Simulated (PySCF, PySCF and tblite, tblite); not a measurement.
# C₄H₁₀O₂S: conformers and averaged spectra, part 2 of 3

PySCF and tblite. Atoms count from 0.

## 4. GFN2-xTB relaxation, conformer 5

What the job is given:

```
{"job": {"xc": "GFN2-xTB", "basis": "xTB", "kind": "relax"}, "charge": 0, "multiplicity": 1}
C      1.603400     0.946300    -0.374700
C      1.498100    -0.428000     0.241600
C      0.202800    -1.161700    -0.026200
S     -1.249400    -0.470200     0.771300
C     -1.931300     0.648900    -0.405800
O     -2.213200    -1.558000     0.922300
O     -0.829400     0.293800     1.931900
H      1.355500     0.923900    -1.435700
H      2.618000     1.335800    -0.271000
H      0.921100     1.655900     0.125900
H      1.673400    -0.357700     1.329000
H      2.316700    -1.044900    -0.151500
H      0.273800    -2.184300     0.353400
H     -0.014300    -1.221900    -1.104000
H     -2.146200     0.112700    -1.331800
H     -1.229700     1.462400    -0.586300
H     -2.856300     1.058900     0.001800
```

The program printed:

```text
step      E/eV     max force
  0    -680.70716    1.448
  1    -680.77049    0.683
  2    -680.78249    0.304
  3    -680.79417    0.272
  4    -680.79867    0.251
  5    -680.80144    0.125
  6    -680.80359    0.116
  7    -680.80548    0.134
  8    -680.80709    0.100
  9    -680.80810    0.081
 10    -680.80886    0.081
 11    -680.80970    0.114
 12    -680.81082    0.119
 13    -680.81218    0.110
 14    -680.81350    0.082
 15    -680.81457    0.082
 16    -680.81549    0.071
 17    -680.81641    0.083
 18    -680.81730    0.076
 19    -680.81798    0.056
 20    -680.81841    0.056
 21    -680.81870    0.043
 22    -680.81893    0.038
 23    -680.81893    0.038
 24    -680.81903    0.030
 25    -680.81920    0.027
 26    -680.81926    0.025
 27    -680.81940    0.031
 28    -680.81950    0.026
 29    -680.81959    0.027
 30    -680.81968    0.028
 31    -680.81982    0.043
 32    -680.81998    0.048
 33    -680.82014    0.035
 34    -680.82028    0.034
 35    -680.82043    0.035
 36    -680.82062    0.038
 37    -680.82084    0.044
 38    -680.82108    0.058
 39    -680.82135    0.061
 40    -680.82167    0.055
 41    -680.82201    0.047
 42    -680.82228    0.042
 43    -680.82252    0.037
 44    -680.82278    0.050
 45    -680.82309    0.051
 46    -680.82339    0.044
 47    -680.82362    0.038
 48    -680.82379    0.034
 49    -680.82396    0.033
 50    -680.82416    0.037
 51    -680.82437    0.046
 52    -680.82456    0.041
 53    -680.82474    0.035
 54    -680.82486    0.027
 55    -680.82493    0.018
 56    -680.82499    0.024
 57    -680.82507    0.029
 58    -680.82518    0.036
 59    -680.82531    0.032
 60    -680.82542    0.026
 61    -680.82550    0.021
 62    -680.82559    0.028
 63    -680.82569    0.034
 64    -680.82579    0.026
 65    -680.82586    0.024
 66    -680.82591    0.019
 67    -680.82597    0.021
 68    -680.82603    0.016
 69    -680.82608    0.016
 70    -680.82611    0.013
 71    -680.82615    0.021
 72    -680.82619    0.020
 73    -680.82623    0.014
 74    -680.82626    0.013
 75    -680.82629    0.016
 76    -680.82634    0.023
 77    -680.82639    0.020
 78    -680.82642    0.013
 79    -680.82645    0.011
 80    -680.82646    0.012
 81    -680.82648    0.013
 82    -680.82649    0.009
 83    -680.82650    0.009
 84    -680.82651    0.012
 85    -680.82653    0.012
 86    -680.82655    0.011
 87    -680.82656    0.007
 88    -680.82657    0.006
 89    -680.82658    0.007
 90    -680.82659    0.010
 91    -680.82661    0.011
 92    -680.82663    0.010
 93    -680.82664    0.007
 94    -680.82665    0.008
 95    -680.82666    0.006
 96    -680.82667    0.006
 97    -680.82668    0.008
 98    -680.82669    0.009
 99    -680.82669    0.006
100    -680.82670    0.007
101    -680.82671    0.008
102    -680.82672    0.009
103    -680.82674    0.010
104    -680.82675    0.009
105    -680.82677    0.010
106    -680.82678    0.010
107    -680.82680    0.011
108    -680.82681    0.010
109    -680.82682    0.006
110    -680.82683    0.006
111    -680.82684    0.006
112    -680.82684    0.005
113    -680.82684    0.005
114    -680.82685    0.005
115    -680.82685    0.004
```

Hardware: 1 thread of Arm Neoverse V1, shared host.

Gain 0.120 eV; displacement 0.15 Å root mean square.

## 5. Shieldings, conformer 1: PBE0/pcSseg-1 in chloroform

What the job is given:

```
{"job": {"xc": "PBE0", "basis": "pcSseg-1", "solvent": "chloroform", "kind": "nmr", "pop": true}, "charge": 0, "multiplicity": 1}
C     -2.241614     0.494169     0.380571
C     -1.463784    -0.643539    -0.268523
C     -0.072582    -0.776914     0.323591
S      0.967457     0.592739    -0.288530
C      2.656708     0.068246     0.141813
O      0.863965     0.642550    -1.720827
O      0.681746     1.797436     0.442172
H     -3.205785     0.619394    -0.105358
H     -1.683472     1.421961     0.296784
H     -2.412159     0.287394     1.435384
H     -1.350887    -0.449746    -1.337218
H     -2.007522    -1.584413    -0.147415
H      0.421671    -1.686432    -0.007036
H     -0.074749    -0.710398     1.407658
H      2.696937    -0.099930     1.209926
H      3.328988     0.869490    -0.138616
H      2.888084    -0.829978    -0.414880
```

The program printed:

```text
coarse grid: 14344 points
cycle   1  E = -706.2001175450  dE =  1.393e+00  |g| = 1.125e+00  |ddm| = 3.701e+00
cycle   2  E = -705.7608962260  dE =  4.392e-01  |g| = 1.919e+00  |ddm| = 2.344e+00
cycle   3  E = -706.4236021834  dE = -6.627e-01  |g| = 1.595e-01  |ddm| = 1.636e+00
cycle   4  E = -706.4292181474  dE = -5.616e-03  |g| = 5.265e-02  |ddm| = 1.630e-01
cycle   5  E = -706.4298770130  dE = -6.589e-04  |g| = 8.891e-03  |ddm| = 4.254e-02
cycle   6  E = -706.4298946975  dE = -1.768e-05  |g| = 2.312e-03  |ddm| = 1.065e-02
cycle   7  E = -706.4298957603  dE = -1.063e-06  |g| = 6.456e-04  |ddm| = 2.198e-03
final grid: 132720 points
cycle   8  E = -706.4946304771  dE = -2.793e-05  |g| = 1.187e-02  |ddm| = 2.495e-02
cycle   9  E = -706.4946004396  dE =  3.004e-05  |g| = 1.701e-02  |ddm| = 2.191e-02
cycle  10  E = -706.4946602238  dE = -5.978e-05  |g| = 2.196e-03  |ddm| = 1.364e-02
cycle  11  E = -706.4946611069  dE = -8.831e-07  |g| = 1.208e-04  |ddm| = 1.603e-03
cycle  12  E = -706.4946611097  dE = -2.842e-09  |g| = 6.693e-05  |ddm| = 1.467e-04
cycle  13  E = -706.4946611104  dE = -6.739e-10  |g| = 3.186e-05  |ddm| = 6.661e-05
cycle  14  E = -706.4946611106  dE = -1.771e-10  |g| = 6.228e-06  |ddm| = 2.598e-05
converged SCF energy = -706.4946611106

GIAO shielding tensors (ppm)
atom      isotropic    diamagn.    paramagn.     s11        s22        s33       span
  0 C      171.286     248.776     -77.490    158.708    169.142    186.008     27.301
  1 C      169.095     249.247     -80.152    159.754    169.497    178.034     18.280
  2 C      124.018     260.057    -136.039    104.808    108.329    158.917     54.109
  3 S      197.991    1054.028    -856.037     59.435    194.540    339.998    280.564
  4 C      137.280     255.014    -117.734    107.052    115.249    189.539     82.487
  5 O      146.172     402.705    -256.534     76.204    106.354    255.957    179.753
  6 O      127.469     402.672    -275.202     78.783    102.006    201.619    122.835
  7 H       30.607      28.691       1.916     25.922     27.538     38.362     12.440
  8 H       29.859      31.625      -1.766     23.538     31.301     34.736     11.198
  9 H       30.774      30.315       0.459     27.045     28.285     36.992      9.947
 10 H       29.348      32.503      -3.155     25.154     29.137     33.753      8.599
 11 H       29.884      30.537      -0.653     24.226     28.022     37.403     13.178
 12 H       28.777      33.920      -5.143     24.700     28.760     32.870      8.170
 13 H       28.918      34.254      -5.336     25.942     28.785     32.026      6.084
 14 H       28.854      30.103      -1.248     25.807     27.251     33.504      7.697
 15 H       28.621      27.118       1.504     26.005     26.104     33.755      7.750
 16 H       29.101      29.876      -0.775     25.850     27.187     34.265      8.415
```

Run time: 31 s. Hardware: 1 thread of Arm Neoverse V1, shared host; peak memory 0.91 GiB.

This run: HOMO -8.14 eV, LUMO 1.22 eV; dipole 5.40 D.

The fields below are evaluated on a grid from the run's orbitals.

Frontier orbitals at PBE0/pcSseg-1, with the share of their density that lies nearest to each atom:

```
orbital  energy (eV)                                   lies on
   HOMO        -8.14  O6 31 %; O5 16 %; C2, C4 about 12 % each
   LUMO         1.22               H12 15 %; H11 12 %; S3 11 %
```

ELF in a plane through or near 9 of the atoms.

Ten even steps from ' ' (0.00) to '@' (1.00):
```
                                                        
                                                        
                                                        
                    ::------..                          
                  ::**%%%%%%==    ##**..                
          ::--    ..**%%%%%%++  ==@@@@++                
        **@@@@**    ==##**##==  %%@@@@**--++++..        
      ..@@@@@@@@--::==++****..  %%@@@@**%%@@@@##        
      ::@@@@@@@@**##++==--==..  --##--==@@@@@@@@..      
      ..**%%@@++::@@##::::##::..--##====@@@@@@%%..      
          --##**++****++%%%%**%%====%%++--++++..        
        ..**@@@@@@++  ..++++++@@::--**==                
        ..%%@@@@@@==  ::%%%%**##++%%@@%%==              
          **@@@@%%..  ##@@@@##::++@@@@@@%%..            
            ==++::    @@@@@@**  --@@@@@@@@..            
                      **@@@@--    ##@@@@++              
                          ..                            
                                                        
                                                        
                                                        
```
The map spans 11.9 Å across and 8.8 Å up, centred on the molecule. Atoms in the plane (x, y in Å): C1 (1.5, -0.7), S3 (-1.0, 0.5), C4 (-2.7, 0.0), H7 (3.2, 0.6), H8 (1.7, 1.5), H11 (2.0, -1.6), H12 (-0.4, -1.7), H15 (-3.3, 0.8), H16 (-2.9, -0.9).

On the surface of density 0.002 e/bohr³ the electrostatic potential runs from -2.05 V near O5 to 1.69 V near H12.

## 6. Shieldings, conformer 2: PBE0/pcSseg-1 in chloroform

What the job is given:

```
{"job": {"xc": "PBE0", "basis": "pcSseg-1", "solvent": "chloroform", "kind": "nmr", "pop": false}, "charge": 0, "multiplicity": 1}
C      2.230712    -1.142070    -0.141041
C      0.803593    -0.666819    -0.398593
C      0.482442     0.602092     0.362595
S     -1.084293     1.311734    -0.234575
C     -2.364768     0.128782     0.281216
O     -1.315909     2.546797     0.463726
O     -1.058236     1.348434    -1.671098
H      2.946592    -0.387487    -0.456793
H      2.429515    -2.056884    -0.693102
H      2.383158    -1.339208     0.917824
H      0.105621    -1.456263    -0.112547
H      0.666435    -0.462419    -1.461996
H      1.227180     1.374810     0.184451
H      0.370441     0.450591     1.432433
H     -3.322809     0.583129     0.061878
H     -2.263754    -0.039881     1.344946
H     -2.242918    -0.783308    -0.286462
```

The program printed:

```text
coarse grid: 14344 points
cycle   1  E = -706.2005623783  dE =  1.387e+00  |g| = 1.129e+00  |ddm| = 3.712e+00
cycle   2  E = -705.7571967886  dE =  4.434e-01  |g| = 1.929e+00  |ddm| = 2.432e+00
cycle   3  E = -706.4247151215  dE = -6.675e-01  |g| = 1.606e-01  |ddm| = 1.703e+00
cycle   4  E = -706.4304110309  dE = -5.696e-03  |g| = 5.417e-02  |ddm| = 1.702e-01
cycle   5  E = -706.4311021692  dE = -6.911e-04  |g| = 1.089e-02  |ddm| = 4.619e-02
cycle   6  E = -706.4311281372  dE = -2.597e-05  |g| = 2.771e-03  |ddm| = 1.244e-02
cycle   7  E = -706.4311292117  dE = -1.075e-06  |g| = 1.450e-03  |ddm| = 2.806e-03
final grid: 132720 points
cycle   8  E = -706.4964595206  dE = -2.828e-05  |g| = 1.250e-02  |ddm| = 2.692e-02
cycle   9  E = -706.4964232056  dE =  3.631e-05  |g| = 1.832e-02  |ddm| = 2.453e-02
cycle  10  E = -706.4964925316  dE = -6.933e-05  |g| = 2.269e-03  |ddm| = 1.537e-02
cycle  11  E = -706.4964934753  dE = -9.438e-07  |g| = 1.652e-04  |ddm| = 1.706e-03
cycle  12  E = -706.4964934786  dE = -3.308e-09  |g| = 1.295e-04  |ddm| = 2.245e-04
cycle  13  E = -706.4964934814  dE = -2.802e-09  |g| = 3.219e-05  |ddm| = 1.124e-04
cycle  14  E = -706.4964934816  dE = -1.817e-10  |g| = 5.874e-06  |ddm| = 2.689e-05
converged SCF energy = -706.4964934816

GIAO shielding tensors (ppm)
atom      isotropic    diamagn.    paramagn.     s11        s22        s33       span
  0 C      172.381     245.865     -73.484    161.000    167.695    188.448     27.448
  1 C      165.378     251.696     -86.318    153.862    169.995    172.277     18.415
  2 C      122.024     259.508    -137.484     87.355    110.030    168.686     81.331
  3 S      193.420    1051.986    -858.566     51.081    195.722    333.455    282.374
  4 C      141.021     256.609    -115.587    112.233    121.063    189.768     77.535
  5 O      136.635     398.449    -261.814     91.048    116.258    202.600    111.551
  6 O      141.958     402.565    -260.607     76.774    136.115    212.984    136.209
  7 H       30.706      29.350       1.357     26.253     28.835     37.030     10.777
  8 H       30.294      28.318       1.976     25.542     27.515     37.824     12.282
  9 H       30.702      29.552       1.150     26.137     28.881     37.089     10.952
 10 H       30.161      34.107      -3.945     24.857     30.816     34.811      9.954
 11 H       29.822      33.701      -3.879     24.294     30.699     34.473     10.179
 12 H       28.999      33.430      -4.431     25.176     29.738     32.084      6.908
 13 H       28.753      34.345      -5.592     25.684     29.106     31.469      5.786
 14 H       28.745      27.282       1.463     26.200     26.338     33.697      7.497
 15 H       29.189      31.328      -2.139     26.205     27.168     34.193      7.987
 16 H       28.902      32.221      -3.320     25.141     28.457     33.107      7.966
```

Wall time 21 s (1 thread of Arm Neoverse V1, shared host); peak memory 1 GiB.

Key values: HOMO -8.16 eV, LUMO 1.33 eV; dipole 5.76 D.

## 7. Shieldings, conformer 3: PBE0/pcSseg-1 in chloroform

What the job is given:

```
{"job": {"xc": "PBE0", "basis": "pcSseg-1", "solvent": "chloroform", "kind": "nmr", "pop": false}, "charge": 0, "multiplicity": 1}
C      2.643984    -0.026808    -0.330241
C      1.280810    -0.663664    -0.083830
C      0.163128     0.361325    -0.051066
S     -1.384601    -0.545957     0.250922
C     -2.664326     0.747113     0.278248
O     -1.637640    -1.409800    -0.868865
O     -1.319480    -1.144659     1.555300
H      2.655733     0.495962    -1.283999
H      3.417620    -0.789466    -0.347296
H      2.881237     0.685787     0.456503
H      1.281832    -1.196832     0.868532
H      1.056579    -1.387485    -0.869339
H      0.052405     0.876532    -1.001122
H      0.282602     1.070412     0.763332
H     -2.665609     1.242935    -0.683167
H     -2.434260     1.432801     1.082646
H     -3.617015     0.263836     0.455116
```

The program printed:

```text
coarse grid: 14344 points
cycle   1  E = -706.2009018427  dE =  1.388e+00  |g| = 1.127e+00  |ddm| = 3.715e+00
cycle   2  E = -705.7590471799  dE =  4.419e-01  |g| = 1.925e+00  |ddm| = 2.354e+00
cycle   3  E = -706.4255882286  dE = -6.665e-01  |g| = 1.532e-01  |ddm| = 1.637e+00
cycle   4  E = -706.4307331264  dE = -5.145e-03  |g| = 5.290e-02  |ddm| = 1.601e-01
cycle   5  E = -706.4313950586  dE = -6.619e-04  |g| = 1.016e-02  |ddm| = 4.423e-02
cycle   6  E = -706.4314187114  dE = -2.365e-05  |g| = 2.085e-03  |ddm| = 1.182e-02
cycle   7  E = -706.4314195598  dE = -8.484e-07  |g| = 4.466e-04  |ddm| = 1.912e-03
final grid: 132720 points
cycle   8  E = -706.4967363588  dE = -2.811e-05  |g| = 1.195e-02  |ddm| = 2.704e-02
cycle   9  E = -706.4967062013  dE =  3.016e-05  |g| = 1.708e-02  |ddm| = 2.222e-02
cycle  10  E = -706.4967667635  dE = -6.056e-05  |g| = 2.109e-03  |ddm| = 1.367e-02
cycle  11  E = -706.4967675724  dE = -8.088e-07  |g| = 1.252e-04  |ddm| = 1.544e-03
cycle  12  E = -706.4967675760  dE = -3.674e-09  |g| = 3.846e-05  |ddm| = 1.532e-04
cycle  13  E = -706.4967675763  dE = -2.699e-10  |g| = 1.700e-05  |ddm| = 4.442e-05
converged SCF energy = -706.4967675763

GIAO shielding tensors (ppm)
atom      isotropic    diamagn.    paramagn.     s11        s22        s33       span
  0 C      172.819     245.576     -72.758    164.134    165.728    188.595     24.461
  1 C      171.330     250.343     -79.012    163.718    172.522    177.751     14.033
  2 C      123.067     260.751    -137.684     96.897    105.095    167.208     70.311
  3 S      198.977    1053.800    -854.823     59.594    198.100    339.237    279.643
  4 C      138.319     255.089    -116.770    108.804    116.342    189.809     81.005
  5 O      145.431     402.108    -256.676     84.643    104.080    247.570    162.927
  6 O      145.410     402.053    -256.643     84.465    104.018    247.746    163.281
  7 H       30.730      29.483       1.247     26.173     28.850     37.168     10.995
  8 H       30.188      27.653       2.536     25.390     27.406     37.769     12.379
  9 H       30.731      29.472       1.259     26.173     28.852     37.167     10.994
 10 H       29.789      32.866      -3.078     23.843     30.775     34.748     10.906
 11 H       29.792      32.878      -3.086     23.847     30.773     34.755     10.908
 12 H       28.947      35.281      -6.334     25.549     29.602     31.690      6.142
 13 H       28.950      35.268      -6.318     25.548     29.612     31.691      6.143
 14 H       28.965      30.394      -1.429     25.841     27.227     33.828      7.987
 15 H       28.967      30.372      -1.404     25.843     27.233     33.827      7.984
 16 H       28.563      26.453       2.110     25.971     25.994     33.724      7.753
```

Run time: 21 s. Hardware: 1 thread of Arm Neoverse V1, shared host; peak memory 0.86 GiB.

Key values: HOMO -8.22 eV, LUMO 1.38 eV; dipole 5.45 D.

[end of part 2 of 3]
